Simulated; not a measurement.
# PtF2: what a guessed cell relaxes into, part 2 of 3

Where does this trial cell of PtF2 go when cell and atoms are let free?

DFT PBE+D3(BJ), scalar-relativistic, plane waves, PAW. The steps go on from the part before.

### Step 4. Coarse relaxation

Input file input.yaml:

```yaml
crystal:
  lattice:
    - [1.40929898, 0.81365914, 4.67453191]
    - [-1.40929898, 0.81365914, 4.67453191]
    - [0.0, -1.62731829, 4.67453191]
  atoms:
    - { symbol: Pt, position: [0.5, 0.5, 0.5], spin: 1.0 }
    - { symbol: F, position: [0.75054621, 0.75054621, 0.75054621] }
    - { symbol: F, position: [0.24945379, 0.24945379, 0.24945379] }
basis:
  ecutwfc: 420
kpoints:
  mp_grid: { grid: [6, 6, 6] }
hamiltonian:
  xc: pbe
  dispersion: d3bj
scf:
  occupations: { method: gaussian, width: 0.1 }
  lower_state_search: "off"
output:
  forces: true
  stress: true
  eigenvalues: true
  populations: true
magnetization:
  spin_polarized: true
relax:
  adjacent_minimum: "off"
  f_tol: 0.04
  max_steps: 70
  cell: { stress_tol: 0.4 }
```

Command:

```
> dft run input.yaml --threads 1 --pin off --max-ram 2560MiB --backend cpu --events-out ev --progress --plain --runs-dir out
```

The program printed:

```text
Warning: RAYON_NUM_THREADS=1 ignored (pool sized by the plan → 1); use --threads N
basis.fft_grid_basis auto: the FFT boxes are laid along the combinations [[1, 0, -1], [0, 1, -1], [0, 0, 1]] of the cell's own vectors, 2.819, 2.819 and 4.950 Å long. The dense box has 20×20×36 points. Along the cell's own vectors, as sized, it would have 36×36×36, 3.24 times as many. Of the 12 symmetry operations that the crystal satisfies within crystal.symmetry.tolerance (time reversal apart; of a slab, those that keep its plane) the dense box along the cell's own vectors carries 12, and the one as laid loses 8 of those. basis.fft_grid_basis: typed keeps the cell's own vectors: state it where this run's energies or levels are differenced outside the engine with another run's, or held beside a run that keeps those vectors.
Engine: dft, aarch64-unknown-linux-gnu
Pseudopotentials: kind: paw
Pseudopotential: Pt, paw, valence charge 18, recommended cutoff 420 eV (normal), Pt.paw
Pseudopotential: F, paw, valence charge 7, recommended cutoff 420 eV (normal), F.paw
Functional definition: PBE
  parameter kappa = 0.804
  parameter beta = 0.06672455060314922
  exchange = pbe_x(kappa = kappa, mu = beta*pi^2/3)
  correlation = pbe_c(beta = beta)
Crystal: 3 atoms, lattice volume = 32.161 Å³
Basis set: ecut = 420 eV, 645 PW (Γ), FFT grids on a1−a3, a2−a3, a3, exchange–correlation on 40×40×72 points (8 copies of the dense FFT grid, shifted against one another)
Bands: 21, of which v1, the nominal top of the filled ones, is band 16 counted from 1 (15 counted from 0)
Symmetry: 12 space group operations
Space group: R-3m (ITA 166), of the structure as read, at distance tolerance 3.2e-5 Å
Magnetic group: BNS 166.97 (UNI 1327), of the structure as read, at distance tolerance 3.2e-5 Å
k-points: 32 of 216
Non-local potential: Pt, projectors of the file, l = 0: 3, l = 1: 2, l = 2: 2, l = 3: 1
Non-local potential: F, projectors of the file, l = 0: 2, l = 1: 2, l = 2: 1
PAW form: soft (Blöchl's): semilocal exchange-correlation on the pseudo side does not see the compensation charge
PAW one-centre angular grid: Pt, 590 points (default); XC on 64 Gauss nodes
PAW one-centre angular grid: F, 110 points (default); XC on 64 Gauss nodes
Initial density: superposition of atomic densities (chi_scale 0.1, normalization cell, long waves kept (reshape's long-wave potential 0.35 eV rms))
Starting moments: Σ|m| = 1 μB on 1 of 3 sites
Initial wavefunctions: pseudopotential atomic-orbital guess
Functional: x = pbe(κ = 0.804, μ = 0.2195149727645171), c = pbe(β = 0.06672455060314922)
SCF iter   1: F=—  HF=-14136.457131 eV  |F-HF|=—  |Δ(HF+E_count)|=         —  Δρ=1.37e-1 (↑7.26e-2 ↓1.37e-1)  dr2=1.66e1  dr2_m=3.49e-1  M=0.908 μB ∫|m|=0.908 μB  β_m=0.30  ethr=3.10e-3  ⟨swp⟩=6.3  Hψ=6733  notcnv=0
preconditioner: auto → Kerker (q_TF=auto, 2.726 Å⁻¹)  [metal: Δε(μ)=0.012 eV  Ē_g=17.177 eV  σ=0.100 eV  W_gap=0.07  n_scr=16 (ndim 8)  ℏωp=32.1 eV  f_vac=0.113  D(μ)=4.91/eV (n_scr^D=90)]
spin=Collinear: Kerker preconditioning applied to the charge; magnetization (m = ρ↑ − ρ↓) channel mixes plain (no charge-response kernel on spin).
SCF iter   2: F=—  HF=-14133.702666 eV  |F-HF|=—  |Δ(HF+E_count)|=    2.75e0  Δρ=6.54e-2 (↑3.15e-2 ↓6.54e-2)  dr2=4.17e0  dr2_m=1.77e-1  M=1.101 μB ∫|m|=1.101 μB  β_m=0.30  ethr=3.10e-3  ⟨swp⟩=2.9  Hψ=3029  notcnv=0  defer=4
SCF iter   3: F=—  HF=-14132.935281 eV  |F-HF|=—  |Δ(HF+E_count)|=   7.67e-1  Δρ=3.05e-2 (↑2.86e-2 ↓3.05e-2)  dr2=8.94e-1  dr2_m=1.12e-1  M=1.214 μB ∫|m|=1.216 μB  β_m=1.00  ethr=3.10e-3  ⟨swp⟩=2.8  Hψ=2802  notcnv=0  defer=5
SCF iter   4: F=—  HF=-14132.795748 eV  |F-HF|=—  |Δ(HF+E_count)|=   1.40e-1  Δρ=2.16e-2 (↑1.69e-2 ↓2.16e-2)  dr2=1.95e-1  dr2_m=7.36e-2  M=1.587 μB ∫|m|=1.591 μB  β_m=1.00  ethr=2.79e-3  ⟨swp⟩=3.1  Hψ=3064  notcnv=0  defer=16
SCF iter   5: F=—  HF=-14132.811379 eV  |F-HF|=—  |Δ(HF+E_count)|=   1.56e-2  Δρ=1.36e-2 (↑1.16e-2 ↓1.36e-2)  dr2=1.00e-1  dr2_m=3.39e-2  M=1.850 μB ∫|m|=1.856 μB  β_m=1.00  ethr=6.08e-4  ⟨swp⟩=2.8  Hψ=2401  notcnv=0  defer=19
SCF iter   6: F=—  HF=-14132.808067 eV  |F-HF|=—  |Δ(HF+E_count)|=   3.31e-3  Δρ=7.59e-3 (↑7.59e-3 ↓5.94e-3)  dr2=2.25e-2  dr2_m=5.56e-3  M=1.940 μB ∫|m|=1.948 μB  β_m=1.00  ethr=3.12e-4  ⟨swp⟩=2.4  Hψ=2646  notcnv=0  defer=23
SCF iter   7: F=—  HF=-14132.833161 eV  |F-HF|=—  |Δ(HF+E_count)|=   2.51e-2  Δρ=4.43e-3 (↑4.43e-3 ↓3.73e-3)  dr2=9.92e-3  dr2_m=1.36e-3  M=1.976 μB ∫|m|=1.986 μB  β_m=0.30  ethr=7.04e-5  ⟨swp⟩=2.2  Hψ=2345  notcnv=0  defer=27
Mixer restart at iter 7: flushing history
spin-set hold released at iteration 7 (site moments contracting): the magnetisation degrees of freedom join the quasi-Newton model from the next iteration; the mixer history was flushed
SCF iter   8: F=—  HF=-14132.845581 eV  |F-HF|=—  |Δ(HF+E_count)|=   1.24e-2  Δρ=3.22e-3 (↑3.22e-3 ↓2.14e-3)  dr2=3.95e-3  dr2_m=8.94e-4  M=1.983 μB ∫|m|=1.993 μB  β_m=0.63  ethr=3.10e-5  ⟨swp⟩=1.2  Hψ=1581  notcnv=0  defer=27
SCF iter   9: F=—  HF=-14132.860883 eV  |F-HF|=—  |Δ(HF+E_count)|=   1.53e-2  Δρ=1.08e-3 (↑1.08e-3 ↓7.11e-4)  dr2=8.14e-4  dr2_m=1.11e-4  M=1.995 μB ∫|m|=2.007 μB  β_m=0.68  ethr=1.24e-5  ⟨swp⟩=2.0  Hψ=2228  notcnv=0  defer=27
SCF iter  10: F=—  HF=-14132.861575 eV  |F-HF|=—  |Δ(HF+E_count)|=   6.92e-4  Δρ=3.79e-4 (↑3.26e-4 ↓3.79e-4)  dr2=3.22e-4  dr2_m=7.52e-6  M=1.996 μB ∫|m|=2.008 μB  β_m=0.84  ethr=2.54e-6  ⟨swp⟩=2.1  Hψ=1868  notcnv=0  defer=27
SCF iter  11: F=—  HF=-14132.861820 eV  |F-HF|=—  |Δ(HF+E_count)|=   2.45e-4  Δρ=1.32e-4 (↑1.32e-4 ↓1.18e-4)  dr2=7.20e-5  dr2_m=5.10e-7  M=1.996 μB ∫|m|=2.008 μB  β_m=0.92  ethr=1.01e-6  ⟨swp⟩=2.0  Hψ=1874  notcnv=0  defer=27
SCF iter  12: F=—  HF=-14132.861784 eV  |F-HF|=—  |Δ(HF+E_count)|=   3.63e-5  Δρ=6.20e-5 (↑6.20e-5 ↓6.16e-5)  dr2=3.14e-6  dr2_m=6.95e-7  M=1.996 μB ∫|m|=2.008 μB  β_m=0.96  ethr=2.25e-7  ⟨swp⟩=2.0  Hψ=1921  notcnv=0  defer=27
iter 13 did not close the SCF: its close was put off until two iterations running show no level that it waits for move by more than its bar (scf_convergence_deferred on its scf_iter line)
SCF iter  13: F=-14132.861784 eV  HF=-14132.861784 eV  |F-HF|=1.85e-7  |Δ(HF+E_count)|=   1.35e-7  Δρ=1.07e-5 (↑9.70e-6 ↓1.07e-5)  dr2=8.88e-8  dr2_m=2.40e-9  M=1.996 μB ∫|m|=2.008 μB  β_m=0.98  ethr=3.13e-10  ⟨swp⟩=6.8  Hψ=7543  notcnv=0
iter 14 did not close the SCF: its close was put off until two iterations running show no level that it waits for move by more than its bar (scf_convergence_deferred on its scf_iter line)
SCF iter  14: F=-14132.861784 eV  HF=-14132.861784 eV  |F-HF|=1.63e-8  |Δ(HF+E_count)|=   2.16e-7  Δρ=3.17e-6 (↑2.52e-6 ↓3.17e-6)  dr2=7.07e-9  dr2_m=6.92e-10  M=1.996 μB ∫|m|=2.008 μB  β_m=0.99  ethr=2.78e-10  ⟨swp⟩=3.3  Hψ=5338  notcnv=0
SCF iter  15: F=-14132.861784 eV  HF=-14132.861784 eV  |F-HF|=5.89e-10  |Δ(HF+E_count)|=   2.07e-8  Δρ=5.49e-7 (↑4.50e-7 ↓5.49e-7)  dr2=1.31e-10  dr2_m=3.19e-11  M=1.996 μB ∫|m|=2.008 μB  ethr=2.21e-11  ⟨swp⟩=2.3  Hψ=4324  notcnv=0
SCF 1 converged in 15 iterations: F = -14132.861784 eV  dr2 = 1.31e-10
relax step   1: F+E_penalty+E_count = -14132.86178390 eV  Δ(F+E_penalty+E_count) = +0.000e0 eV  max|allowed force component| = 6.519e0 eV/Å  Δτ_max = 0.0000 Å  P = +93.856 GPa  Ω = 32.161 Å³  (15 SCF iters, dr2 threshold 1.00e-7 eV, accepted)
[... from here on, the SCF cycles and remarks between the steps are left out ...]
relax step   2: F+E_penalty+E_count = -14135.11840784 eV  Δ(F+E_penalty+E_count) = -2.257e0 eV  max|allowed force component| = 2.302e0 eV/Å  Δτ_max = 0.0859 Å  P = +33.225 GPa  Ω = 36.075 Å³  energy of the carried Pulay correction = -1.672e-2 eV  (9 SCF iters, dr2 threshold 3.00e-7 eV, accepted)
relax step   3: F+E_penalty+E_count = -14135.60167853 eV  Δ(F+E_penalty+E_count) = -4.833e-1 eV  max|allowed force component| = 7.266e-1 eV/Å  Δτ_max = 0.0109 Å  P = +8.790 GPa  Ω = 39.707 Å³  energy of the carried Pulay correction = -3.061e-2 eV  (9 SCF iters, dr2 threshold 3.00e-7 eV, accepted)
relax step   4: F+E_penalty+E_count = -14135.68910576 eV  Δ(F+E_penalty+E_count) = -8.743e-2 eV  max|allowed force component| = 6.848e-2 eV/Å  Δτ_max = 0.0486 Å  P = +1.733 GPa  Ω = 39.958 Å³  energy of the carried Pulay correction = -3.152e-2 eV  (7 SCF iters, dr2 threshold 3.00e-7 eV, accepted)
relax step   5: F+E_penalty+E_count = -14135.69566966 eV  Δ(F+E_penalty+E_count) = -6.564e-3 eV  max|allowed force component| = 3.441e-2 eV/Å  Δτ_max = 0.0055 Å  P = -0.615 GPa  Ω = 40.363 Å³  energy of the carried Pulay correction = -3.298e-2 eV  (7 SCF iters, dr2 threshold 3.00e-7 eV, accepted)
relax step   6: F+E_penalty+E_count = -14135.69713542 eV  Δ(F+E_penalty+E_count) = -1.466e-3 eV  max|allowed force component| = 8.253e-3 eV/Å  Δτ_max = 0.0021 Å  P = +0.007 GPa  Ω = 40.185 Å³  energy of the carried Pulay correction = -3.234e-2 eV  (7 SCF iters, dr2 threshold 3.00e-7 eV, accepted)
relax step   7: F+E_penalty+E_count = -14135.90674098 eV  Δ(F+E_penalty+E_count) = -2.096e-1 eV  max|allowed force component| = 2.086e-2 eV/Å  Δτ_max = 0.0000 Å  P = +7.135 GPa  Ω = 40.185 Å³  stress off target by 9.36e0 GPa  SCF on the basis re-selected at this cell (its energy is not comparable with the rows above)  (7 SCF iters)
relax step   8: F+E_penalty+E_count = -14136.04955167 eV  Δ(F+E_penalty+E_count) = -1.428e-1 eV  max|allowed force component| = 1.549e-1 eV/Å  Δτ_max = 0.0534 Å  P = +3.389 GPa  Ω = 41.925 Å³  energy of the carried Pulay correction = -8.546e-3 eV  (8 SCF iters, dr2 threshold 3.00e-7 eV, accepted)
relax step   9: F+E_penalty+E_count = -14136.10909937 eV  Δ(F+E_penalty+E_count) = -5.955e-2 eV  max|allowed force component| = 1.288e-1 eV/Å  Δτ_max = 0.0980 Å  P = -0.583 GPa  Ω = 44.235 Å³  energy of the carried Pulay correction = -2.543e-2 eV  (8 SCF iters, dr2 threshold 3.00e-7 eV, accepted)
relax step  10: F+E_penalty+E_count = -14136.10696000 eV  Δ(F+E_penalty+E_count) = +2.139e-3 eV  max|allowed force component| = 3.076e-2 eV/Å  Δτ_max = 0.0326 Å  P = -0.352 GPa  Ω = 44.859 Å³  energy of the carried Pulay correction = -3.110e-2 eV  (8 SCF iters, dr2 threshold 3.00e-7 eV, accepted)
relax step  11: F+E_penalty+E_count = -14136.10707306 eV  Δ(F+E_penalty+E_count) = -1.131e-4 eV  max|allowed force component| = 1.786e-3 eV/Å  Δτ_max = 0.0041 Å  P = +0.005 GPa  Ω = 44.865 Å³  energy of the carried Pulay correction = -3.114e-2 eV  (6 SCF iters, dr2 threshold 3.00e-7 eV, accepted)
relax step  12: F+E_penalty+E_count = -14136.18084797 eV  Δ(F+E_penalty+E_count) = -7.377e-2 eV  max|allowed force component| = 2.882e-3 eV/Å  Δτ_max = 0.0000 Å  P = +1.549 GPa  Ω = 44.865 Å³  stress off target by 2.55e0 GPa  SCF on the basis re-selected at this cell (its energy is not comparable with the rows above)  (6 SCF iters)
relax step  13: F+E_penalty+E_count = -14136.19734426 eV  Δ(F+E_penalty+E_count) = -1.650e-2 eV  max|allowed force component| = 3.445e-3 eV/Å  Δτ_max = 0.0163 Å  P = +0.638 GPa  Ω = 44.784 Å³  energy of the carried Pulay correction = +6.524e-4 eV  (8 SCF iters, dr2 threshold 3.00e-7 eV, accepted)
relax step  14: F+E_penalty+E_count = -14136.19802713 eV  Δ(F+E_penalty+E_count) = -6.829e-4 eV  max|allowed force component| = 4.194e-3 eV/Å  Δτ_max = 0.0123 Å  P = +0.055 GPa  Ω = 45.019 Å³  energy of the carried Pulay correction = -8.275e-5 eV  (8 SCF iters, dr2 threshold 3.00e-7 eV, accepted)
relax step  15: F+E_penalty+E_count = -14136.20074139 eV  Δ(F+E_penalty+E_count) = -2.714e-3 eV  max|allowed force component| = 5.079e-3 eV/Å  Δτ_max = 0.0000 Å  P = +0.130 GPa  Ω = 45.019 Å³  stress off target by 2.68e-1 GPa  SCF on the basis re-selected at this cell (its energy is not comparable with the rows above)  (5 SCF iters)
basis re-selected at this cell: Δ(F+E_penalty+E_count) = -2.714e-3 eV, ΔP = +0.075 GPa vs the last step (what re-selecting the basis moved, of the pressure what is left beyond the Pulay correction that the steps carried, after the strain that the cell walked since its last selection, with what the two solves' SCF thresholds leave and, on support functions, any second-order correction that the steps lacked; it is no measure of the basis error at this ecutwfc). This SCF's stress stands 2.68e-1 GPa from its target on what of the cell is left free (relax.cell.stress_tol is 4.00e-1 GPa) and its largest allowed force component is 5.08e-3 eV/Å (relax.f_tol is 4.00e-2 eV/Å): within both
SCF converged after 5 iterations
Magnetization: 1.9979 μB (16.9989 up, 15.0011 down)
Absolute magnetization: 2.0151 μB (∫|ρ↑−ρ↓|, with the PAW one-centre terms)
Spin contamination: 0.0021 ħ² per cell (⟨S²⟩ above its minimum at these occupations)
Per-site moments (μB) at R_I (Å): [(1.31679503992816, 0.9293395159489078), (0.22227281506594745, 0.9293395159489078), (0.22227281506594726, 0.9293395159489084)]
Free energy (F): -14136.200741 eV
Harris-Foulkes:  -14136.200741 eV  (|F-HF|=1.07e-8)
Internal energy: -14136.200354 eV  (E = F + TS)
E sigma→0 (E₀):  -14136.200548 eV
Entropy (-TS):   -0.000387 eV (-0.129 meV/atom)
Fermi energy:    8.015510 eV
--- Per-component energies (eV) ---
  E_band       = -425.175343
  E_kinetic    = 1044.106183
  E_local      = -3647.844923  (includes V_loc(G=0)·N_el)
  E_nonlocal   = 351.996246
  E_hartree    = 1373.397005
  E_xc         = -416.253488
  E_vxc        = -500.366056  (∫ρ·V_xc dr)
  E_paw        = -9855.185027  (= ΣΔE_a)
  E_vpaw       = -419.866620  (= ΣTr[D̂ρ^β])
  E_aug_tail   = 0.004324  (compensation charges beyond the density's cutoff)
  E_ewald      = -2985.925367
  E_disp       = -0.495309  (pairwise vdW)
  E_smearing   = -0.000387  (= −TS)
  E_closure    = -0.000000  (closes the sum)
  Σ components = -14136.200741   (vs F -14136.200741, Δ=0.00e0)
--- Forces (eV/Å), atoms counted from 1 ---
  atom   1  Pt    -0.00000000    -0.00000000     0.00000000
  atom   2  F      0.00000000     0.00000000    -0.00507875
  atom   3  F     -0.00000000    -0.00000000     0.00507875
  max |Σ_I F_I| component: 4.63e-18 eV/Å
--- Stress (GPa, compression-positive) ---
        0.268061       0.000000       0.000000
        0.000000       0.268061       0.000000
        0.000000       0.000000      -0.147397
  P = ⅓ Tr σ = 0.1296 GPa (1.296 kbar)
--- Band table (eV; the first three rows and the last of 64) ---
  k-point 0 ↑: bands = ["-90.3088", "-44.8085", "-44.8085", "-44.3686", "-16.1126", "-15.4491", "0.8445", "0.8445", "1.2232", "3.1749", "3.1749", "3.8975", "5.6967", "5.6967", "6.8080", "7.8731", "7.8731", "8.3907", "15.4759", "20.2504", "21.1492"]
  k-point 1 ↑: bands = ["-90.3086", "-44.8143", "-44.8099", "-44.3678", "-16.0328", "-15.4976", "1.0050", "1.0535", "1.4064", "2.6242", "2.9587", "3.7128", "5.8425", "5.9005", "6.7901", "7.5171", "7.7696", "9.2144", "16.0503", "18.6354", "21.3156"]
  k-point 2 ↑: bands = ["-90.3084", "-44.8258", "-44.8126", "-44.3663", "-15.8622", "-15.6010", "1.2210", "1.3363", "1.7096", "2.3612", "2.6500", "3.3279", "5.9530", "6.0767", "6.3726", "6.9953", "7.6644", "11.0899", "16.0032", "17.5796", "21.5821"]
  k-point 31 ↓: bands = ["-89.4429", "-43.6636", "-43.6636", "-43.4421", "-15.5690", "-15.1858", "1.6794", "1.6794", "2.1223", "3.3126", "3.4552", "3.4552", "6.4095", "6.4095", "7.0320", "9.3142", "9.3142", "10.4854", "13.1947", "22.2599", "22.2599"]
--- Relaxed structure (12 steps of the walk, 12 accepted, 3 SCFs on fresh bases) ---
  F+E_penalty+E_count = -14136.20074139 eV   max|allowed force component| = 5.079e-3 eV/Å   (the final SCF, on the basis selected at the relaxed cell)
  cell:  # Å, volume = 45.0193 Å³
    - [1.7609720252171328, 1.016697671300296, 4.190858224713554]
    - [-1.7609720252171328, 1.016697671300296, 4.190858224713554]
    - [-1.1948207389327022e-32, -2.0333953470832418, 4.190858223626067]
  atoms:
    - { symbol: Pt, position: [0.5, 0.5, 0.5] }
    - { symbol: F, position: [0.7561746632008821, 0.7561746632008821, 0.7561746632008822] }
    - { symbol: F, position: [0.24382533679911803, 0.24382533679911803, 0.24382533679911803] }
--- Löwdin populations: 3 sites ---
  site symbol       q [e]    m [muB]
     0     Pt     16.9000     1.5110
     1      F      7.4971     0.2366
     2      F      7.4971     0.2366
  spilling = 0.003311 (of n_electrons = 32.000000)
```

It took 44 s on 1 thread of Arm Neoverse V2, shared host; peak memory 0.34 GiB.

Step by step:

| step | E - E(step 1) (eV/cell) | largest force component (eV/Å) | pressure (GPa) | volume (Å³) |
| --- | --- | --- | --- | --- |
| 1 | 0.0000 | 6.5188 | 93.86 | 32.16 |
| 2 | -2.2566 | 2.3018 | 33.22 | 36.08 |
| 3 | -2.7399 | 0.7266 | 8.79 | 39.71 |
| 4 | -2.8273 | 0.0685 | 1.73 | 39.96 |
| 5 | -2.8339 | 0.0344 | -0.62 | 40.36 |
| 6 | -2.8354 | 0.0083 | 0.01 | 40.19 |
| 7 | -3.0450 | 0.0209 | 7.14 | 40.19 |
| 8 | -3.1878 | 0.1549 | 3.39 | 41.92 |
| 9 | -3.2473 | 0.1288 | -0.58 | 44.23 |
| 10 | -3.2452 | 0.0308 | -0.35 | 44.86 |
| 11 | -3.2453 | 0.0018 | 0.01 | 44.86 |
| 12 | -3.3191 | 0.0029 | 1.55 | 44.86 |
| 13 | -3.3356 | 0.0034 | 0.64 | 44.78 |
| 14 | -3.3362 | 0.0042 | 0.05 | 45.02 |
| 15 | -3.3390 | 0.0051 | 0.13 | 45.02 |

Step 1 is the start. Steps 7, 12, 15 each repeat the geometry before them on a plane-wave basis chosen anew, so the energy can jump there without any move. The walk judges its steps with a correction for the finite basis (Pulay term) that this column leaves out, so accepted steps can climb here and lower ones be refused.

Lengths and angles in the start's conventional setting:

|  | before | after | change |
| --- | --- | --- | --- |
| a (Å) | 2.819 | 3.522 | +25.0 % |
| b (Å) | 2.819 | 3.522 | +25.0 % |
| c (Å) | 14.024 | 12.573 | -10.3 % |
| volume (Å³/atom) | 10.72 | 15.01 | +40.0 % |
| shortest distance (Å) | 1.999 | 2.253 | +12.7 % |
| space group (0.01 Å) | R-3m | R-3m | same |

The run keeps the 12 symmetry operations of the start, so it could not have lowered the symmetry.

Per atom:

| atom | moment in the atom's sphere (μB) | Löwdin electrons |
| --- | --- | --- |
| Pt1 | 1.32 | 16.90 |
| F2 | 0.22 | 7.50 |
| F3 | 0.22 | 7.50 |

(Part 2 of 3 ends here.)
